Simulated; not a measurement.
# C2H6BNO: geometry optimisation in Python

What geometry does C2H6BNO take? A script is to give a geometry optimisation; the system is C2H6BNO. SMILES: BOC(=C)N.

Program: the Python package of the program. Level of theory: B3LYP/6-31G*. These are calculated values, not measurements.

### Step 1. Starting point

Bond lengths: B1–O2 1.446 Å, O2–C3 1.396 Å, C3–C4 1.319 Å, C3–N5 1.454 Å, B1–H6 1.240 Å, B1–H7 1.188 Å, C4–H8 1.070 Å, C4–H9 1.153 Å, N5–H10 1.027 Å, N5–H11 1.022 Å. Angles: B1–O2–C3 124.0°, O2–B1–H6 120.0°, O2–B1–H7 124.8°, H6–B1–H7 114.0°, O2–C3–C4 119.1°, O2–C3–N5 122.4°, C4–C3–N5 117.9°, C3–C4–H8 122.2°, C3–C4–H9 118.7°, H8–C4–H9 118.4°, C3–N5–H10 119.7°, C3–N5–H11 119.1°, H10–N5–H11 121.0°.

No structure file is read: the coordinates are typed or built in the script.

### Step 2. Script

run_opt.py reads:

```python
"""Minimum-energy structure of C2H6BNO."""

import itertools
import warnings

import dft as az
from ase import Atoms
from ase.data import atomic_numbers, covalent_radii
import numpy as np

warnings.simplefilter("ignore", az.DeckWarning)

atoms = Atoms(["B", "O", "C", "C", "N", "H", "H", "H", "H", "H", "H"], positions=[
    [-0.3602, 2.0004, -0.0149],
    [-0.3169, 0.7868, 0.7701],
    [-0.0014, -0.4688, 0.2483],
    [-0.0854, -1.5272, 1.0302],
    [0.5973, -0.6394, -1.0652],
    [-0.6945, 3.0702, 0.5148],
    [-0.3098, 2.0434, -1.201],
    [0.137, -2.5133, 0.6797],
    [-0.574, -1.4105, 2.0683],
    [0.8963, 0.1856, -1.5988],
    [0.7771, -1.5842, -1.411],
])
geometry = az.Crystal.molecule_from_ase(atoms)

job = (
    geometry.calculation()
    .basis(gaussian="6-31G*")
    .functional("b3lyp")
)
symbols = [site.symbol for site in geometry.cartesian_sites]
start = np.array([site.position_ang for site in geometry.cartesian_sites], dtype=float)
def progress(event):
    if event["event"] == "relax_step":
        row = event["data"]
        print(f"step {row['step']:3d}  E = {row['lagrangian_ev']:.6f} eV  largest force component {row['allowed_force_max_ev_ang']:.4f} eV/A")


r = job.relax(force_tolerance=0.01).session().plan().execute(on_event=progress).report
end = np.array(r["positions_ang"])

print("reference energy %16.6f eV" % r["reference_energy_ev"])
print("total energy     %16.6f eV" % r["free_energy_ev"])
print("occupied orbitals outside the frozen core (up, down):", r["n_occupied"], " frozen:", r["n_frozen"], " virtual:", r["n_virtual"])

# pairs closer than 1.2 times the sum of covalent radii, before or after
radius = [covalent_radii[atomic_numbers[s]] for s in symbols]
span = lambda where, i, j: np.linalg.norm(where[i] - where[j])
bonded = [(i, j) for i, j in itertools.combinations(range(len(symbols)), 2) if min(span(start, i, j), span(end, i, j)) < 1.2 * (radius[i] + radius[j])]
print("pair        before    after (A)")
for i, j in bonded:
    print(f"{symbols[i]}{i}-{symbols[j]}{j}".ljust(10), f"{span(start, i, j):8.4f} {span(end, i, j):8.4f}")
with open("c2h6bno_opt.xyz", "w") as handle:
    handle.write(f"{len(symbols)}\nrelaxed C2H6BNO\n")
    handle.writelines(f"{s:2s} {x:11.6f} {y:11.6f} {z:11.6f}\n" for s, (x, y, z) in zip(symbols, end))
```

### Step 3. The calls as engine input

The engine receives this input:

```yaml
crystal:
  periodic: [false, false, false]
  atoms:
    - { symbol: B, position_ang: [-0.3602, 2.0004, -0.0149] }
    - { symbol: O, position_ang: [-0.3169, 0.7868, 0.7701] }
    - { symbol: C, position_ang: [-0.0014, -0.4688, 0.2483] }
    - { symbol: C, position_ang: [-0.0854, -1.5272, 1.0302] }
    - { symbol: "N", position_ang: [0.5973, -0.6394, -1.0652] }
    - { symbol: H, position_ang: [-0.6945, 3.0702, 0.5148] }
    - { symbol: H, position_ang: [-0.3098, 2.0434, -1.201] }
    - { symbol: H, position_ang: [0.137, -2.5133, 0.6797] }
    - { symbol: H, position_ang: [-0.574, -1.4105, 2.0683] }
    - { symbol: H, position_ang: [0.8963, 0.1856, -1.5988] }
    - { symbol: H, position_ang: [0.7771, -1.5842, -1.411] }
basis:
  gaussian:
    orbitals: "6-31G*"
hamiltonian:
  xc: b3lyp
relax:
  f_tol: 0.01
```

### Step 4. The run

Command:

```
> python run_opt.py
```

What it wrote:

```text
step   1  E = -6384.467727 eV  largest force component 3.2141 eV/A
step   2  E = -6384.869917 eV  largest force component 1.7263 eV/A
step   3  E = -6385.071569 eV  largest force component 0.9680 eV/A
step   4  E = -6385.164363 eV  largest force component 0.6166 eV/A
step   5  E = -6385.202570 eV  largest force component 0.4384 eV/A
step   6  E = -6385.206288 eV  largest force component 0.1365 eV/A
step   7  E = -6385.208247 eV  largest force component 0.0844 eV/A
step   8  E = -6385.209475 eV  largest force component 0.0579 eV/A
step   9  E = -6385.210143 eV  largest force component 0.0150 eV/A
step  10  E = -6385.210439 eV  largest force component 0.0543 eV/A
step  11  E = -6385.209789 eV  largest force component 0.1072 eV/A
step  12  E = -6385.211011 eV  largest force component 0.0129 eV/A
step  13  E = -6385.210964 eV  largest force component 0.0370 eV/A
step  14  E = -6385.211057 eV  largest force component 0.0087 eV/A
step  15  E = -6385.211134 eV  largest force component 0.0262 eV/A
step  16  E = -6385.211152 eV  largest force component 0.0141 eV/A
step  17  E = -6385.211165 eV  largest force component 0.0028 eV/A
reference energy     -6385.211381 eV
total energy         -6385.211381 eV
occupied orbitals outside the frozen core (up, down): [19, 19]  frozen: 0  virtual: [68, 68]
pair        before    after (A)
B0-O1        1.4460   1.3537
B0-H5        1.2397   1.1942
B0-H6        1.1879   1.1975
O1-C2        1.3958   1.3807
C2-C3        1.3186   1.3390
C2-N4        1.4536   1.3941
C3-H7        1.0699   1.0836
C3-H8        1.1533   1.0817
N4-H9        1.0270   1.0147
N4-H10       1.0220   1.0133
```

Run time: 71 s. Hardware: 1 thread of Arm Neoverse V1, shared host; peak memory 0.24 GiB.

c2h6bno_opt.xyz, as written:

```xyz
11
relaxed C2H6BNO
B    -0.385182    1.941886   -0.042394
O    -0.391896    0.769414    0.634188
C    -0.011547   -0.481590    0.190760
C    -0.083568   -1.497409    1.060085
N     0.330514   -0.568494   -1.157934
H    -0.778209    2.889713    0.568519
H     0.007320    2.032022   -1.170106
H     0.225378   -2.497383    0.779320
H    -0.485697   -1.335127    2.051103
H     0.942659    0.170588   -1.487456
H     0.695727   -1.480619   -1.405585
```

### Step 5. What the engine kept of the run

From the engine's report, whether the script printed it or not:

```csv
item,value
SCF cycles in all,139
orbitals,87
total energy (eV),-6385.21138
```

### Step 6. Path of the relaxation

The steps of the relaxation:

| step | energy from step 1 (eV) | largest force component (eV/Å) |
| --- | --- | --- |
| 1 | 0.0000 | 3.2141 |
| 2 | -0.4022 | 1.7263 |
| 3 | -0.6038 | 0.9680 |
| 4 | -0.6966 | 0.6166 |
| 5 | -0.7348 | 0.4384 |
| 6 | -0.7386 | 0.1365 |
| 7 | -0.7405 | 0.0844 |
| 8 | -0.7417 | 0.0579 |
| 9 | -0.7424 | 0.0150 |
| 10 | -0.7427 | 0.0543 |
| 11 | -0.7421 | 0.1072 |
| 12 | -0.7433 | 0.0129 |
| 13 | -0.7432 | 0.0370 |
| 14 | -0.7433 | 0.0087 |
| 15 | -0.7434 | 0.0262 |
| 16 | -0.7434 | 0.0141 |
| 17 | -0.7434 | 0.0028 |

Step 1 is the start. Steps 11, 13 were tried and not accepted.

Before: Bond lengths: B1–O2 1.446 Å, O2–C3 1.396 Å, C3–C4 1.319 Å, C3–N5 1.454 Å, B1–H6 1.240 Å, B1–H7 1.188 Å, C4–H8 1.070 Å, C4–H9 1.153 Å, N5–H10 1.027 Å, N5–H11 1.022 Å. Angles: B1–O2–C3 124.0°, O2–B1–H6 120.0°, O2–B1–H7 124.8°, H6–B1–H7 114.0°, O2–C3–C4 119.1°, O2–C3–N5 122.4°, C4–C3–N5 117.9°, C3–C4–H8 122.2°, C3–C4–H9 118.7°, H8–C4–H9 118.4°, C3–N5–H10 119.7°, C3–N5–H11 119.1°, H10–N5–H11 121.0°.

After: Bond lengths: B1–O2 1.354 Å, O2–C3 1.381 Å, C3–C4 1.339 Å, C3–N5 1.394 Å, B1–H6 1.194 Å, B1–H7 1.197 Å, C4–H8 1.084 Å, C4–H9 1.082 Å, N5–H10 1.015 Å, N5–H11 1.013 Å. Angles: B1–O2–C3 128.5°, O2–B1–H6 115.5°, O2–B1–H7 122.5°, H6–B1–H7 122.0°, O2–C3–C4 117.6°, O2–C3–N5 115.8°, C4–C3–N5 126.4°, C3–C4–H8 121.1°, C3–C4–H9 120.1°, H8–C4–H9 118.8°, C3–N5–H10 114.6°, C3–N5–H11 112.4°, H10–N5–H11 111.0°.

### Step 7. Outcome

```
                    quantity          value
                total energy  -6385.2114 eV
               dipole moment         2.32 D
     moves of the relaxation             14
               energy gained       0.743 eV
last largest force component    0.0028 eV/Å
```

After 14 moves the largest shift is 0.319 Å, of atom 7 (H). Reading the output:
- The end point is the stationary point reached from this start; no frequency run checks that it is a minimum, and the basis set is modest.
- b3lyp holds the VWN-RPA fit, as in Gaussian; the form of ORCA and Turbomole is b3lyp5.
